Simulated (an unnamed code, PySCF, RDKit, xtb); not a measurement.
**C5H6ClF3: ranking a sample of isomers**

Which of a sample of isomers of C5H6ClF3 is the most stable in the gas at 298.15 K, and what are its properties? The sample is small against all isomers, and the most stable one of this formula need not be in it.

The funnel: GFN2-xTB relaxations, single points with a density functional, relaxations at B3LYP-D3(BJ)/def2-SVP, harmonic vibrations (at GFN2-xTB), and a last energy at a higher level. All values are calculated.

## 1. Drawing up candidates

Isomers were taken from a list of plausible structures; this is a sample, not all of them. That gives 14 candidates.

```csv
label,SMILES,spin
c125,CC[C@H](Cl)C(F)=C(F)F,singlet
c147,F[C@@H]1C[C@H](Cl)CC1(F)F,singlet
c160,C[C@H](Cl)CC(F)=C(F)F,singlet
c353,C[C@H](/C(F)=C/Cl)C(F)F,singlet
c412,C/C=C(/CCl)C(F)(F)F,singlet
c587,FC(F)(F)CC1(Cl)CC1,singlet
c648,C/C(Cl)=C(/F)CC(F)F,singlet
c654,C=C(CC(F)F)[C@H](F)Cl,singlet
c664,FC(F)(F)C/C=C/CCl,singlet
c715,C=C(Cl)CCC(F)(F)F,singlet
c723,C/C(=C\F)CC(F)(F)Cl,singlet
c813,FCC(F)(F)/C=C\CCl,singlet
c892,FC(F)(F)[C@@H]1CC[C@H]1Cl,singlet
c997,C=C[C@H](Cl)C(F)(F)CF,singlet
```

Candidates are built by distance geometry, with a force field where one applies, in up to four conformers (letters a to d).

## 2. Search with GFN2-xTB

All 46 starts are relaxed the same way. One of them, c654b (taken from a list of plausible isomers, embedded by distance geometry and MMFF94), in full:

Contents of start.xyz:

```xyz
15
c654b
C      1.121860    -1.234179     1.358941
C      0.598517    -0.814002     0.220501
C     -0.822703    -1.075967    -0.236782
C     -1.812730     0.083666    -0.105113
C      1.393714     0.084210    -0.747678
Cl     1.912941    -0.858599    -2.129476
F     -1.864701     0.527667     1.153545
F     -3.065182    -0.324027    -0.441481
F      0.672341     1.200948    -1.146601
H      0.506017    -1.889047     2.035610
H      2.125512    -1.014856     1.651398
H     -1.237854    -1.856014     0.408893
H     -0.837873    -1.473177    -1.234263
H     -1.545649     0.943595    -0.729032
H      2.294437     0.482086    -0.262420
```

On the command line:

```
$ xtb start.xyz --gfn 2 --opt
```

Standard output, cut to the lines that bear on the results:

```text
* xtb version 6.7.1
[...]
          :  # basis functions                  48          :
[...]
          :  # electrons                        54          :
[...]
          :  Hamiltonian                  GFN2-xTB          :
[...]
          :  net charge                          0          :
          :  unpaired electrons                  0          :
[...]
   *** convergence criteria satisfied after 12 iterations ***
[...]
   *** GEOMETRY OPTIMIZATION CONVERGED AFTER 16 ITERATIONS ***
[...]
   *** convergence criteria satisfied after 3 iterations ***
[...]
         ::                     SUMMARY                     ::
         :::::::::::::::::::::::::::::::::::::::::::::::::::::
         :: total energy             -32.491408114275 Eh    ::
         :: gradient norm              0.000681172550 Eh/a0 ::
         :: HOMO-LUMO gap              4.790194848871 eV    ::
         ::.................................................::
         :: SCC energy               -32.722399999520 Eh    ::
         :: -> isotropic ES            0.045791312566 Eh    ::
         :: -> anisotropic ES         -0.001335829914 Eh    ::
         :: -> anisotropic XC         -0.007951443632 Eh    ::
         :: -> dispersion             -0.010893734068 Eh    ::
         :: repulsion energy           0.230991885245 Eh    ::
         :: add. restraining           0.000000000000 Eh    ::
         :: total charge               0.000000000000 e     ::
         :::::::::::::::::::::::::::::::::::::::::::::::::::::
[...]
        27        2.0000           -0.4419014             -12.0247 (HOMO)
        28                         -0.2658650              -7.2346 (LUMO)
[...]
          | TOTAL ENERGY              -32.491408114275 Eh   |
          | GRADIENT NORM               0.000681172550 Eh/α |
          | HOMO-LUMO GAP               4.790194848871 eV   |
           -------------------------------------------------
[...]
```

## 3. Distinct minima at GFN2-xTB

46 of the 46 relaxations converged. 46 distinct structures remain, the lowest 22 here:

```csv
label,start,SMILES after,spin,energy (kcal/mol)
c147a,drawn,F[C@@H]1C[C@H](Cl)CC1(F)F,singlet,0.0
c892a,drawn,FC(F)(F)[C@@H]1CC[C@H]1Cl,singlet,7.8
c892b,drawn,FC(F)(F)[C@@H]1CC[C@H]1Cl,singlet,7.8
c715b,drawn,C=C(Cl)CCC(F)(F)F,singlet,14.9
c715a,drawn,C=C(Cl)CCC(F)(F)F,singlet,14.9
c587a,drawn,FC(F)(F)CC1(Cl)CC1,singlet,15.3
c587b,drawn,FC(F)(F)CC1(Cl)CC1,singlet,16.0
c715c,drawn,C=C(Cl)CCC(F)(F)F,singlet,16.7
c715d,drawn,C=C(Cl)CCC(F)(F)F,singlet,17.0
c648a,drawn,C/C(Cl)=C(/F)CC(F)F,singlet,19.1
c664a,drawn,FC(F)(F)C/C=C/CCl,singlet,19.2
c412a,drawn,C/C=C(/CCl)C(F)(F)F,singlet,19.7
c664b,drawn,FC(F)(F)C/C=C/CCl,singlet,19.7
c412b,drawn,C/C=C(/CCl)C(F)(F)F,singlet,19.9
c664d,drawn,FC(F)(F)C/C=C/CCl,singlet,19.9
c664c,drawn,FC(F)(F)C/C=C/CCl,singlet,20.4
c648b,drawn,C/C(Cl)=C(/F)CC(F)F,singlet,20.8
c648c,drawn,C/C(Cl)=C(/F)CC(F)F,singlet,21.0
c723a,drawn,C/C(=C\F)CC(F)(F)Cl,singlet,21.8
c723d,drawn,C/C(=C\F)CC(F)(F)Cl,singlet,22.0
c723b,drawn,C/C(=C\F)CC(F)(F)Cl,singlet,22.1
c723c,drawn,C/C(=C\F)CC(F)(F)Cl,singlet,22.9
```

## 4. Screening with a density functional

A choice of the minima (the low ones first, few conformers of a pattern, up to a cap) and the lowest that fell apart get a single point at r2SCAN-D4/def2-SVP on the tight-binding geometry, and one at HF/STO-3G for comparison. The lowest singlets are also tried as triplets at the same geometry (label ending in t). Within 30 kcal/mol but not screened, among others: c715c, c715d, c664d, c664c, c648c, c723b, c723c, c353c, c353b, c353d and 9 more. The first, c147a:

Contents of input.yaml:

```yaml
crystal:
  periodic: [false, false, false]
  atoms:
    - {symbol: C, position_ang: [-0.550875, -2.532663, -0.091259]}
    - {symbol: C, position_ang: [-1.495111, -1.400467, 0.335182]}
    - {symbol: C, position_ang: [-1.071180, -0.162908, -0.468272]}
    - {symbol: C, position_ang: [-0.400317, -0.715322, -1.722915]}
    - {symbol: C, position_ang: [0.366694, -1.908069, -1.170329]}
    - {symbol: Cl, position_ang: [-2.461808, 0.877973, -0.860358]}
    - {symbol: F, position_ang: [-1.262751, -3.562760, -0.646338]}
    - {symbol: F, position_ang: [1.524916, -1.495707, -0.574822]}
    - {symbol: F, position_ang: [0.744743, -2.794628, -2.112164]}
    - {symbol: H, position_ang: [0.042037, -2.961174, 0.723234]}
    - {symbol: H, position_ang: [-1.461157, -1.218251, 1.406642]}
    - {symbol: H, position_ang: [-2.511832, -1.689884, 0.066174]}
    - {symbol: H, position_ang: [-0.371068, 0.454084, 0.099397]}
    - {symbol: H, position_ang: [-1.140843, -1.080540, -2.435595]}
    - {symbol: H, position_ang: [0.257871, -0.000655, -2.212896]}
basis:
  gaussian: {orbitals: def2-SVP}
hamiltonian: {xc: {name: r2SCAN}, dispersion: d4}
scf: {lower_state_search: "off"}
```

On the command line:

```
$ dft run input.yaml --threads 4 --pin off --max-ram 7830MiB --events-out events.jsonl --progress --plain --runs-dir runs
```

Standard output, cut to the lines that bear on the results:

```text
Warning: RAYON_NUM_THREADS=4 ignored (pool sized by the plan → 4); use --threads N
Functional definition: r2SCAN
  name "r2SCAN"
[...]
1777 factors; their error is unknown
[...]
mean field -25934.85587183 eV, -953.0883740130 hartree, gradient 4.0e-6 eV, S^2 0.000000; 0 other end points of the search recorded, 0 dependent functions left out
reference -25934.85588024 eV, -953.0883743220 hartree; 40, 40 occupied and 120, 120 virtual orbitals, 1777 factors
Total energy: -25934.96047952 eV, -953.0922182748 hartree
Checks for a lower state left out: stability, starts, cluster_reference, orbital_swaps, neighbouring_geometries, increment
```

Wall time 3 s (4 threads of Arm Neoverse V1, shared host); peak memory 0.23 GiB.

Relative energies in kcal/mol, each column from its lowest structure that stays in one piece:

```csv
label,SMILES,spin,GFN2-xTB,HF/STO-3G,r2SCAN-D4/def2-SVP
c147a,F[C@@H]1C[C@H](Cl)CC1(F)F,singlet,0.0,0.0,0.0
c715a,C=C(Cl)CCC(F)(F)F,singlet,14.9,32.4,1.5
c715b,C=C(Cl)CCC(F)(F)F,singlet,14.9,33.0,1.9
c892a,FC(F)(F)[C@@H]1CC[C@H]1Cl,singlet,7.8,11.1,4.0
c892b,FC(F)(F)[C@@H]1CC[C@H]1Cl,singlet,7.8,11.2,4.2
c664a,FC(F)(F)C/C=C/CCl,singlet,19.2,32.3,5.1
c664b,FC(F)(F)C/C=C/CCl,singlet,19.7,32.5,5.3
c412a,C/C=C(/CCl)C(F)(F)F,singlet,19.7,33.2,6.2
c412b,C/C=C(/CCl)C(F)(F)F,singlet,19.9,34.6,6.4
c587a,FC(F)(F)CC1(Cl)CC1,singlet,15.3,30.6,7.7
c587b,FC(F)(F)CC1(Cl)CC1,singlet,16.0,31.8,8.5
c723a,C/C(=C\F)CC(F)(F)Cl,singlet,21.8,36.6,13.7
c723d,C/C(=C\F)CC(F)(F)Cl,singlet,22.0,37.5,14.0
c648a,C/C(Cl)=C(/F)CC(F)F,singlet,19.1,40.7,15.8
c648b,C/C(Cl)=C(/F)CC(F)F,singlet,20.8,41.1,16.8
c353a,C[C@H](/C(F)=C/Cl)C(F)F,singlet,23.3,43.0,18.1
c715at,C=C(Cl)CCC(F)(F)F,triplet,–,–,95.3
c147at,F[C@@H]1C[C@H](Cl)CC1(F)F,triplet,–,–,154.7
```

Measured from c147a, GFN2-xTB misplaces c664b by 14 kcal/mol against r2SCAN-D4/def2-SVP, so minima dropped on its energies alone could hide the lowest isomer.

## 5. Third filter: density-functional geometries

6 candidates are relaxed at B3LYP-D3(BJ)/def2-SVP (chosen among the lowest in one piece, one conformer a pattern). The first, c147a:

Edit input.yaml of step 4 so:

```diff
@@ -20,3 +20,4 @@
   gaussian: {orbitals: def2-SVP}
-hamiltonian: {xc: {name: r2SCAN}, dispersion: d4}
-scf: {lower_state_search: "off"}
+scf: {lower_state_search: off}
+hamiltonian: {xc: {name: B3LYP}, dispersion: d3bj}
+relax: {f_tol: 0.006}
```

On the command line:

```
$ dft run input.yaml --threads 4 --pin off --max-ram 7830MiB --events-out events.jsonl --progress --plain --runs-dir runs
```

Standard output:

```text
Warning: RAYON_NUM_THREADS=4 ignored (pool sized by the plan → 4); use --threads N
The last accepted step is kept in runs//last_step.txt (removed where the run ends without a failure and the disk answers)
Functional definition: B3LYP
  name "B3LYP"
  parameter a0 = 0.2
  parameter ax = 0.72
  parameter ac = 0.81
  exchange = (1 - a0 - ax)*slater_x + ax*b88_x + a0*exact_x
  correlation = (1 - ac)*vwn_rpa_c + ac*lyp_c
these checks for a lower state are left out or cut short: stability, starts, cluster_reference, orbital_swaps, neighbouring_geometries, increment
1762 factors; integrals over basis functions are off by at most 3.1e-4 eV
mean field evaluation 1: about -25935.7834 eV, gradient 5.5e1 eV
mean field evaluation 2: about -25933.0678 eV, gradient 6.5e1 eV
mean field evaluation 4: about -25942.3246 eV, gradient 3.1e0 eV
mean field evaluation 8: about -25942.3990 eV, gradient 2.1e-1 eV
mean field evaluation 16: about -25942.3991 eV, gradient 1.7e-5 eV
mean field -25942.39910510 eV, -953.3655827229 hartree, gradient 7.1e-6 eV, S^2 0.000000; 0 other end points of the search recorded, 0 dependent functions left out
the calculation of the forces begins
reference -25942.39933885 eV, -953.3655913130 hartree; 40, 40 occupied and 120, 120 virtual orbitals, 1762 factors
relax step   1: F+E_penalty+E_count = -25943.08221946 eV  Δ(F+E_penalty+E_count) = +0.000e0 eV  max|allowed force component| = 4.304e-1 eV/Å  Δτ_max = 0.0000 Å  (16 SCF iters, accepted)
these checks for a lower state are left out or cut short: stability, starts, cluster_reference, orbital_swaps, neighbouring_geometries, increment
1762 factors; integrals over basis functions are off by at most 3.2e-4 eV
mean field -25942.43962040 eV, -953.3670716325 hartree, gradient 1.1e-6 eV, S^2 0.000000; 0 other end points of the search recorded, 0 dependent functions left out
the calculation of the forces begins
reference -25942.43985472 eV, -953.3670802437 hartree; 40, 40 occupied and 120, 120 virtual orbitals, 1762 factors
relax step   2: F+E_penalty+E_count = -25943.12052531 eV  Δ(F+E_penalty+E_count) = -3.831e-2 eV  max|allowed force component| = 2.307e-1 eV/Å  Δτ_max = 0.0516 Å  (19 SCF iters, accepted)
these checks for a lower state are left out or cut short: stability, starts, cluster_reference, orbital_swaps, neighbouring_geometries, increment
1762 factors; integrals over basis functions are off by at most 3.3e-4 eV
mean field evaluation 32: about -25942.4465 eV, gradient 9.3e-7 eV
mean field -25942.44650077 eV, -953.3673244816 hartree, gradient 9.7e-7 eV, S^2 0.000000; 0 other end points of the search recorded, 0 dependent functions left out
the calculation of the forces begins
reference -25942.44673537 eV, -953.3673331029 hartree; 40, 40 occupied and 120, 120 virtual orbitals, 1762 factors
relax step   3: F+E_penalty+E_count = -25943.12793892 eV  Δ(F+E_penalty+E_count) = -7.414e-3 eV  max|allowed force component| = 8.182e-2 eV/Å  Δτ_max = 0.0419 Å  (19 SCF iters, accepted)
[... from here on, the SCF cycles and remarks between the steps are left out ...]
relax step   4: F+E_penalty+E_count = -25943.12991167 eV  Δ(F+E_penalty+E_count) = -1.973e-3 eV  max|allowed force component| = 5.332e-2 eV/Å  Δτ_max = 0.0237 Å  (20 SCF iters, accepted)
relax step   5: F+E_penalty+E_count = -25943.13196255 eV  Δ(F+E_penalty+E_count) = -2.051e-3 eV  max|allowed force component| = 2.938e-2 eV/Å  Δτ_max = 0.0411 Å  (19 SCF iters, accepted)
relax step   6: F+E_penalty+E_count = -25943.13382571 eV  Δ(F+E_penalty+E_count) = -1.863e-3 eV  max|allowed force component| = 6.973e-2 eV/Å  Δτ_max = 0.0649 Å  (19 SCF iters, accepted)
relax step   7: F+E_penalty+E_count = -25943.13527169 eV  Δ(F+E_penalty+E_count) = -1.446e-3 eV  max|allowed force component| = 1.040e-1 eV/Å  Δτ_max = 0.0734 Å  (19 SCF iters, accepted)
relax step   8: F+E_penalty+E_count = -25943.13655397 eV  Δ(F+E_penalty+E_count) = -1.282e-3 eV  max|allowed force component| = 8.231e-2 eV/Å  Δτ_max = 0.0327 Å  (19 SCF iters, accepted)
relax step   9: F+E_penalty+E_count = -25943.13799250 eV  Δ(F+E_penalty+E_count) = -1.439e-3 eV  max|allowed force component| = 8.147e-2 eV/Å  Δτ_max = 0.0648 Å  (19 SCF iters, accepted)
relax step  10: F+E_penalty+E_count = -25943.13860490 eV  Δ(F+E_penalty+E_count) = -6.124e-4 eV  max|allowed force component| = 5.790e-2 eV/Å  Δτ_max = 0.0406 Å  (19 SCF iters, accepted)
relax step  11: F+E_penalty+E_count = -25943.13889672 eV  Δ(F+E_penalty+E_count) = -2.918e-4 eV  max|allowed force component| = 4.186e-2 eV/Å  Δτ_max = 0.0168 Å  (20 SCF iters, accepted)
relax step  12: F+E_penalty+E_count = -25943.13901499 eV  Δ(F+E_penalty+E_count) = -1.183e-4 eV  max|allowed force component| = 1.542e-2 eV/Å  Δτ_max = 0.0178 Å  (20 SCF iters, accepted)
relax step  13: F+E_penalty+E_count = -25943.13903211 eV  Δ(F+E_penalty+E_count) = -1.712e-5 eV  max|allowed force component| = 6.222e-3 eV/Å  Δτ_max = 0.0066 Å  (13 SCF iters, accepted)
these checks for a lower state are left out or cut short: stability, starts, cluster_reference, orbital_swaps, neighbouring_geometries, increment
1762 factors; integrals over basis functions are off by at most 3.3e-4 eV
mean field -25942.45438704 eV, -953.3676142964 hartree, gradient 9.5e-7 eV, S^2 0.000000; 0 other end points of the search recorded, 0 dependent functions left out
the calculation of the forces begins
reference -25942.45462449 eV, -953.3676230225 hartree; 40, 40 occupied and 120, 120 virtual orbitals, 1762 factors
relax step  14: F+E_penalty+E_count = -25943.13903608 eV  Δ(F+E_penalty+E_count) = -3.969e-6 eV  max|allowed force component| = 1.338e-3 eV/Å  Δτ_max = 0.0007 Å  (13 SCF iters, accepted)
Total energy: -25943.13927353 eV, -953.3927834109 hartree
Atom 0 at    -0.609464    -2.563039    -0.162342 Å, force    -0.000930     0.000935    -0.000014 eV/Å
Atom 1 at    -1.408802    -1.383196     0.405772 Å, force     0.000807    -0.000095     0.000046 eV/Å
Atom 2 at    -1.100038    -0.169902    -0.512616 Å, force    -0.001067    -0.000127    -0.000781 eV/Å
Atom 3 at    -0.382242    -0.748230    -1.735833 Å, force     0.000226     0.000176     0.000041 eV/Å
Atom 4 at     0.389760    -1.900008    -1.121138 Å, force     0.000753     0.001284     0.001338 eV/Å
Atom 5 at    -2.574293     0.770274    -0.955430 Å, force     0.000546    -0.000180     0.000137 eV/Å
Atom 6 at    -1.435612    -3.376979    -0.914189 Å, force    -0.000187    -0.001025    -0.000711 eV/Å
Atom 7 at     1.423284    -1.412123    -0.360467 Å, force    -0.000349    -0.000426    -0.000348 eV/Å
Atom 8 at     0.914552    -2.757738    -2.017326 Å, force     0.000100    -0.000626    -0.000863 eV/Å
Atom 9 at    -0.094747    -3.180277     0.589533 Å, force     0.000355    -0.000208     0.000216 eV/Å
Atom 10 at    -1.147453    -1.166845     1.450336 Å, force     0.000134     0.000271     0.000924 eV/Å
Atom 11 at    -2.474985    -1.642364     0.366575 Å, force    -0.000644    -0.000285     0.000032 eV/Å
Atom 12 at    -0.443872     0.540625     0.003551 Å, force     0.000215     0.000406     0.000012 eV/Å
Atom 13 at    -1.112434    -1.168526    -2.442386 Å, force     0.000001     0.000070     0.000057 eV/Å
Atom 14 at     0.265665    -0.032643    -2.258356 Å, force     0.000040    -0.000170    -0.000086 eV/Å
Dipole moment:     0.050240     0.131233     0.287613 e Å
Checks for a lower state left out: stability, starts, cluster_reference, orbital_swaps, neighbouring_geometries, increment
```

It took 49 s on 4 threads of Arm Neoverse V1, shared host; peak memory 0.47 GiB.

Energy change by step (eV): 0.0000, -0.0383, -0.0457, -0.0477, -0.0497, -0.0516, -0.0531, -0.0543, -0.0558, -0.0564, -0.0567, -0.0568, -0.0568, -0.0568.

After the run. Bond lengths: C1–C2 1.534 Å, C2–C3 1.553 Å, C3–C4 1.532 Å, C1–C5 1.535 Å, C4–C5 1.517 Å, C3–Cl6 1.804 Å, C1–F7 1.382 Å, C5–F8 1.373 Å, C5–F9 1.347 Å, C1–H10 1.101 Å, C2–H11 1.098 Å, C2–H12 1.098 Å, C3–H13 1.096 Å, C4–H14 1.100 Å, C4–H15 1.098 Å. Some angles: C1–C2–C3 106.2°, C2–C1–C5 103.8°, C2–C1–F7 110.1°, C5–C1–F7 107.7°, C2–C3–C4 105.7°, C2–C3–Cl6 113.0°, C4–C3–Cl6 112.6°, C3–C4–C5 101.6°, C1–C5–C4 104.5°, C1–C5–F8 107.3°.

(Continued in part 2 of 3.)
